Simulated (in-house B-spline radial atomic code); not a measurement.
**Au⁷⁵⁺: isotopes**

What do the measured radii and masses of the isotopes do to the energy of Au⁷⁵⁺?

The numbers are computed with in-house B-spline radial atomic code version 1 (Dirac-Hartree-Fock, average of configuration, Fermi nucleus, basis-set limit), except any that are marked as measured or tabulated.

## 1. What is computed

| Item | Value |
| --- | --- |
| element | gold (Z = 79) |
| charge | +75 |
| electrons | 4 |
| configuration | 1s2 2s2 |
| Hamiltonian | Dirac-Coulomb |
| nucleus | Fermi, rms radius 5.425 fm |

Settings, as recorded:

```ini
Z = 79
electrons = 4.0
configuration = 1s2 2s2
hamiltonian = dirac
method = hf
spin_polarised = False
nucleus = fermi
rms_radius = 5.4247
mass_number = 183
atomic_mass = 182.967588106
speed_of_light = 137.035999084
```

From the earlier run of the reference: total energy -8479.343749 hartree (electron-nucleus part -19051.4680, recoil term 0.02542307). Levels, eight at most:

| orbital | occupation | energy (eV) | <r> (bohr) |
| --- | --- | --- | --- |
| 1s1/2 | 2 | -90874.2 | 0.01679 |
| 2s1/2 | 2 | -22548.4 | 0.06762 |

## 2. Mass number 184

Settings, as recorded:

```ini
Z = 79
electrons = 4.0
configuration = 1s2 2s2
hamiltonian = dirac
method = hf
spin_polarised = False
nucleus = fermi
rms_radius = 5.4306
mass_number = 184
atomic_mass = 183.967451523
speed_of_light = 137.035999084
```

From the run's result record (rounded, not every field):

```text
{
  "status": "converged",
  "iterations": 6,
  "energy [hartree]": {"total": -8479.33646882, "kinetic": 10429.1396951, "nuclear": -19051.4146908, "coulomb": 217.903282744, "exact_exchange": -74.9647557939},
  "breit [hartree]": {"gaunt": 9.090194, "retardation": -0.2027294, "frequency_dependence": 0.02278787},
  "qed [hartree]": {"self_energy": 16.64375, "uehling": -3.518369, "wichmann_kroll": 0.1530928},
  "recoil [hartree]": 0.02528487,
  "total_with_corrections [hartree]": -8457.12245274,
  "orbitals [hartree, bohr; first row names the columns]": [
    ["name", "occ", "eps", "<r>"],
    ["1s1/2", 2.0, -3339.5615272, 0.016787],
    ["2s1/2", 2.0, -828.63744377, 0.067615]
  ],
  "sum_r [bohr^k]": {"-1": 241.201, "1": 0.1688039, "2": 0.01167717},
  "energy_minus_base [hartree]": 0.00728004989,
  "energy_minus_base_with_corrections [hartree]": 0.0072056023
}
```

Wall time 0.19 s (1 thread, shared host).

energy_minus_base is the energy less that of the reference run.

## 3. Mass number 185

Settings, as recorded:

```ini
Z = 79
electrons = 4.0
configuration = 1s2 2s2
hamiltonian = dirac
method = hf
spin_polarised = False
nucleus = fermi
rms_radius = 5.4296
mass_number = 185
atomic_mass = 184.965798871
speed_of_light = 137.035999084
```

Main fields:

```text
{
  "status": "converged",
  "iterations": 6,
  "energy [hartree]": {"total": -8479.33770306, "kinetic": 10429.1474741, "nuclear": -19051.4237272, "coulomb": 217.903320531, "exact_exchange": -74.9647704872},
  "breit [hartree]": {"gaunt": 9.090199, "retardation": -0.2027295, "frequency_dependence": 0.02278788},
  "qed [hartree]": {"self_energy": 16.64375, "uehling": -3.518384, "wichmann_kroll": 0.1530931},
  "recoil [hartree]": 0.0251484,
  "total_with_corrections [hartree]": -8457.12383426,
  "orbitals [hartree, bohr; first row names the columns]": [
    ["name", "occ", "eps", "<r>"],
    ["1s1/2", 2.0, -3339.5620483, 0.016787],
    ["2s1/2", 2.0, -828.63752822, 0.067615]
  ],
  "sum_r [bohr^k]": {"-1": 241.2011, "1": 0.1688039, "2": 0.01167717},
  "energy_minus_base [hartree]": 0.00604580634,
  "energy_minus_base_with_corrections [hartree]": 0.0058240831
}
```

It took 0.19 s on 1 thread, shared host.

## 4. Mass number 186

Settings, as recorded:

```ini
Z = 79
electrons = 4.0
configuration = 1s2 2s2
hamiltonian = dirac
method = hf
spin_polarised = False
nucleus = fermi
rms_radius = 5.4354
mass_number = 186
atomic_mass = 185.965952703
speed_of_light = 137.035999084
```

Main fields:

```text
{
  "status": "converged",
  "iterations": 6,
  "energy [hartree]": {"total": -8479.33054254, "kinetic": 10429.102346, "nuclear": -19051.3713046, "coulomb": 217.90310131, "exact_exchange": -74.9646852428},
  "breit [hartree]": {"gaunt": 9.090172, "retardation": -0.2027292, "frequency_dependence": 0.02278783},
  "qed [hartree]": {"self_energy": 16.64376, "uehling": -3.518294, "wichmann_kroll": 0.1530916},
  "recoil [hartree]": 0.02501313,
  "total_with_corrections [hartree]": -8457.11674634,
  "orbitals [hartree, bohr; first row names the columns]": [
    ["name", "occ", "eps", "<r>"],
    ["1s1/2", 2.0, -3339.559025, 0.016787],
    ["2s1/2", 2.0, -828.63703825, 0.067615]
  ],
  "sum_r [bohr^k]": {"-1": 241.2005, "1": 0.168804, "2": 0.01167718},
  "energy_minus_base [hartree]": 0.0132063318,
  "energy_minus_base_with_corrections [hartree]": 0.0129120045
}
```

Run time: 0.19 s. Hardware: 1 thread, shared host.

## 5. Mass number 187

Settings, as recorded:

```ini
Z = 79
electrons = 4.0
configuration = 1s2 2s2
hamiltonian = dirac
method = hf
spin_polarised = False
nucleus = fermi
rms_radius = 5.4018
mass_number = 187
atomic_mass = 186.964542147
speed_of_light = 137.035999084
```

Main fields:

```text
{
  "status": "converged",
  "iterations": 6,
  "energy [hartree]": {"total": -8479.37195997, "kinetic": 10429.3634658, "nuclear": -19051.6746168, "coulomb": 217.90436933, "exact_exchange": -74.9651783155},
  "breit [hartree]": {"gaunt": 9.09033, "retardation": -0.202731, "frequency_dependence": 0.0227881},
  "qed [hartree]": {"self_energy": 16.64375, "uehling": -3.518817, "wichmann_kroll": 0.1531},
  "recoil [hartree]": 0.02487965,
  "total_with_corrections [hartree]": -8457.15866028,
  "orbitals [hartree, bohr; first row names the columns]": [
    ["name", "occ", "eps", "<r>"],
    ["1s1/2", 2.0, -3339.5765122, 0.016787],
    ["2s1/2", 2.0, -828.63987231, 0.067615]
  ],
  "sum_r [bohr^k]": {"-1": 241.2039, "1": 0.1688033, "2": 0.0116771},
  "energy_minus_base [hartree]": -0.0282111018,
  "energy_minus_base_with_corrections [hartree]": -0.0290019358
}
```

It took 0.19 s on 1 thread, shared host.

## 6. Mass number 188

Settings, as recorded:

```ini
Z = 79
electrons = 4.0
configuration = 1s2 2s2
hamiltonian = dirac
method = hf
spin_polarised = False
nucleus = fermi
rms_radius = 5.4049
mass_number = 188
atomic_mass = 187.965247966
speed_of_light = 137.035999084
```

Main fields:

```text
{
  "status": "converged",
  "iterations": 6,
  "energy [hartree]": {"total": -8479.36814522, "kinetic": 10429.3394061, "nuclear": -19051.646671, "coulomb": 217.904252538, "exact_exchange": -74.9651329007},
  "breit [hartree]": {"gaunt": 9.090315, "retardation": -0.2027308, "frequency_dependence": 0.02278808},
  "qed [hartree]": {"self_energy": 16.64375, "uehling": -3.518768, "wichmann_kroll": 0.1530992},
  "recoil [hartree]": 0.02474719,
  "total_with_corrections [hartree]": -8457.15494451,
  "orbitals [hartree, bohr; first row names the columns]": [
    ["name", "occ", "eps", "<r>"],
    ["1s1/2", 2.0, -3339.5749015, 0.016787],
    ["2s1/2", 2.0, -828.63961127, 0.067615]
  ],
  "sum_r [bohr^k]": {"-1": 241.2036, "1": 0.1688034, "2": 0.0116771},
  "energy_minus_base [hartree]": -0.0243963564,
  "energy_minus_base_with_corrections [hartree]": -0.0252861656
}
```

Wall time 0.19 s (1 thread, shared host).

## 7. Mass number 189

Settings, as recorded:

```ini
Z = 79
electrons = 4.0
configuration = 1s2 2s2
hamiltonian = dirac
method = hf
spin_polarised = False
nucleus = fermi
rms_radius = 5.4084
mass_number = 189
atomic_mass = 188.963948286
speed_of_light = 137.035999084
```

Main fields:

```text
{
  "status": "converged",
  "iterations": 6,
  "energy [hartree]": {"total": -8479.36383666, "kinetic": 10429.3122341, "nuclear": -19051.6151098, "coulomb": 217.904120627, "exact_exchange": -74.9650816067},
  "breit [hartree]": {"gaunt": 9.090299, "retardation": -0.2027306, "frequency_dependence": 0.02278805},
  "qed [hartree]": {"self_energy": 16.64375, "uehling": -3.518714, "wichmann_kroll": 0.1530983},
  "recoil [hartree]": 0.02461638,
  "total_with_corrections [hartree]": -8457.15072894,
  "orbitals [hartree, bohr; first row names the columns]": [
    ["name", "occ", "eps", "<r>"],
    ["1s1/2", 2.0, -3339.5730824, 0.016787],
    ["2s1/2", 2.0, -828.63931645, 0.067615]
  ],
  "sum_r [bohr^k]": {"-1": 241.2032, "1": 0.1688035, "2": 0.01167711},
  "energy_minus_base [hartree]": -0.0200877952,
  "energy_minus_base_with_corrections [hartree]": -0.021070595
}
```

Run time: 0.19 s. Hardware: 1 thread, shared host.

## 8. Mass number 190

Settings, as recorded:

```ini
Z = 79
electrons = 4.0
configuration = 1s2 2s2
hamiltonian = dirac
method = hf
spin_polarised = False
nucleus = fermi
rms_radius = 5.4109
mass_number = 190
atomic_mass = 189.964751746
speed_of_light = 137.035999084
```

Main fields:

```text
{
  "status": "converged",
  "iterations": 6,
  "energy [hartree]": {"total": -8479.36075809, "kinetic": 10429.2928205, "nuclear": -19051.59256, "coulomb": 217.904026373, "exact_exchange": -74.965044956},
  "breit [hartree]": {"gaunt": 9.090287, "retardation": -0.2027305, "frequency_dependence": 0.02278803},
  "qed [hartree]": {"self_energy": 16.64375, "uehling": -3.518675, "wichmann_kroll": 0.1530977},
  "recoil [hartree]": 0.02448668,
  "total_with_corrections [hartree]": -8457.14775305,
  "orbitals [hartree, bohr; first row names the columns]": [
    ["name", "occ", "eps", "<r>"],
    ["1s1/2", 2.0, -3339.5717825, 0.016787],
    ["2s1/2", 2.0, -828.6391058, 0.067615]
  ],
  "sum_r [bohr^k]": {"-1": 241.203, "1": 0.1688035, "2": 0.01167712},
  "energy_minus_base [hartree]": -0.0170092188,
  "energy_minus_base_with_corrections [hartree]": -0.0180947052
}
```

It took 0.19 s on 1 thread, shared host.

## 9. Mass number 191

Settings, as recorded:

```ini
Z = 79
electrons = 4.0
configuration = 1s2 2s2
hamiltonian = dirac
method = hf
spin_polarised = False
nucleus = fermi
rms_radius = 5.4147
mass_number = 191
atomic_mass = 190.963716452
speed_of_light = 137.035999084
```

Main fields:

```text
{
  "status": "converged",
  "iterations": 6,
  "energy [hartree]": {"total": -8479.356077, "kinetic": 10429.2633039, "nuclear": -19051.5582747, "coulomb": 217.903883059, "exact_exchange": -74.9649892277},
  "breit [hartree]": {"gaunt": 9.090269, "retardation": -0.2027303, "frequency_dependence": 0.022788},
  "qed [hartree]": {"self_energy": 16.64375, "uehling": -3.518616, "wichmann_kroll": 0.1530968},
  "recoil [hartree]": 0.02435858,
  "total_with_corrections [hartree]": -8457.14315901,
  "orbitals [hartree, bohr; first row names the columns]": [
    ["name", "occ", "eps", "<r>"],
    ["1s1/2", 2.0, -3339.5698061, 0.016787],
    ["2s1/2", 2.0, -828.63878548, 0.067615]
  ],
  "sum_r [bohr^k]": {"-1": 241.2026, "1": 0.1688036, "2": 0.01167713},
  "energy_minus_base [hartree]": -0.012328135,
  "energy_minus_base_with_corrections [hartree]": -0.0135006727
}
```

It took 0.19 s on 1 thread, shared host.

## 10. Results

All values are changes from the reference run; energy changes under 2e-04 eV count as noise.

| change | rms radius (fm) | δ<r²> (fm²) | Δ total energy (eV) | Δ recoil term, not in the total or the levels (eV) | Δ 1s1/2 level (eV) | Δ 2s1/2 level (eV) |
| --- | --- | --- | --- | --- | --- | --- |
| mass number 184 | 5.4306 | +0.064 | +0.1981 | -0.003761 | +0.08364 | +0.01356 |
| mass number 185 | 5.4296 | +0.053 | +0.1645 | -0.007474 | +0.06946 | +0.01126 |
| mass number 186 | 5.4354 | +0.116 | +0.3594 | -0.01116 | +0.1517 | +0.02459 |
| mass number 187 | 5.4018 | -0.248 | -0.7677 | -0.01479 | -0.3241 | -0.05253 |
| mass number 188 | 5.4049 | -0.214 | -0.6639 | -0.01839 | -0.2803 | -0.04543 |
| mass number 189 | 5.4084 | -0.177 | -0.5466 | -0.02195 | -0.2308 | -0.0374 |
| mass number 190 | 5.4109 | -0.150 | -0.4628 | -0.02548 | -0.1954 | -0.03167 |
| mass number 191 | 5.4147 | -0.108 | -0.3355 | -0.02897 | -0.1416 | -0.02295 |

What this shows: The total energy moves by 3096 meV for each fm² of δ<r²> (from mass number 187): a larger nucleus binds the s electrons less. For that pair the recoil (mass) term changes by 0.015 eV against 0.77 eV from size, so size rules the shift. The recoil term is approximate.
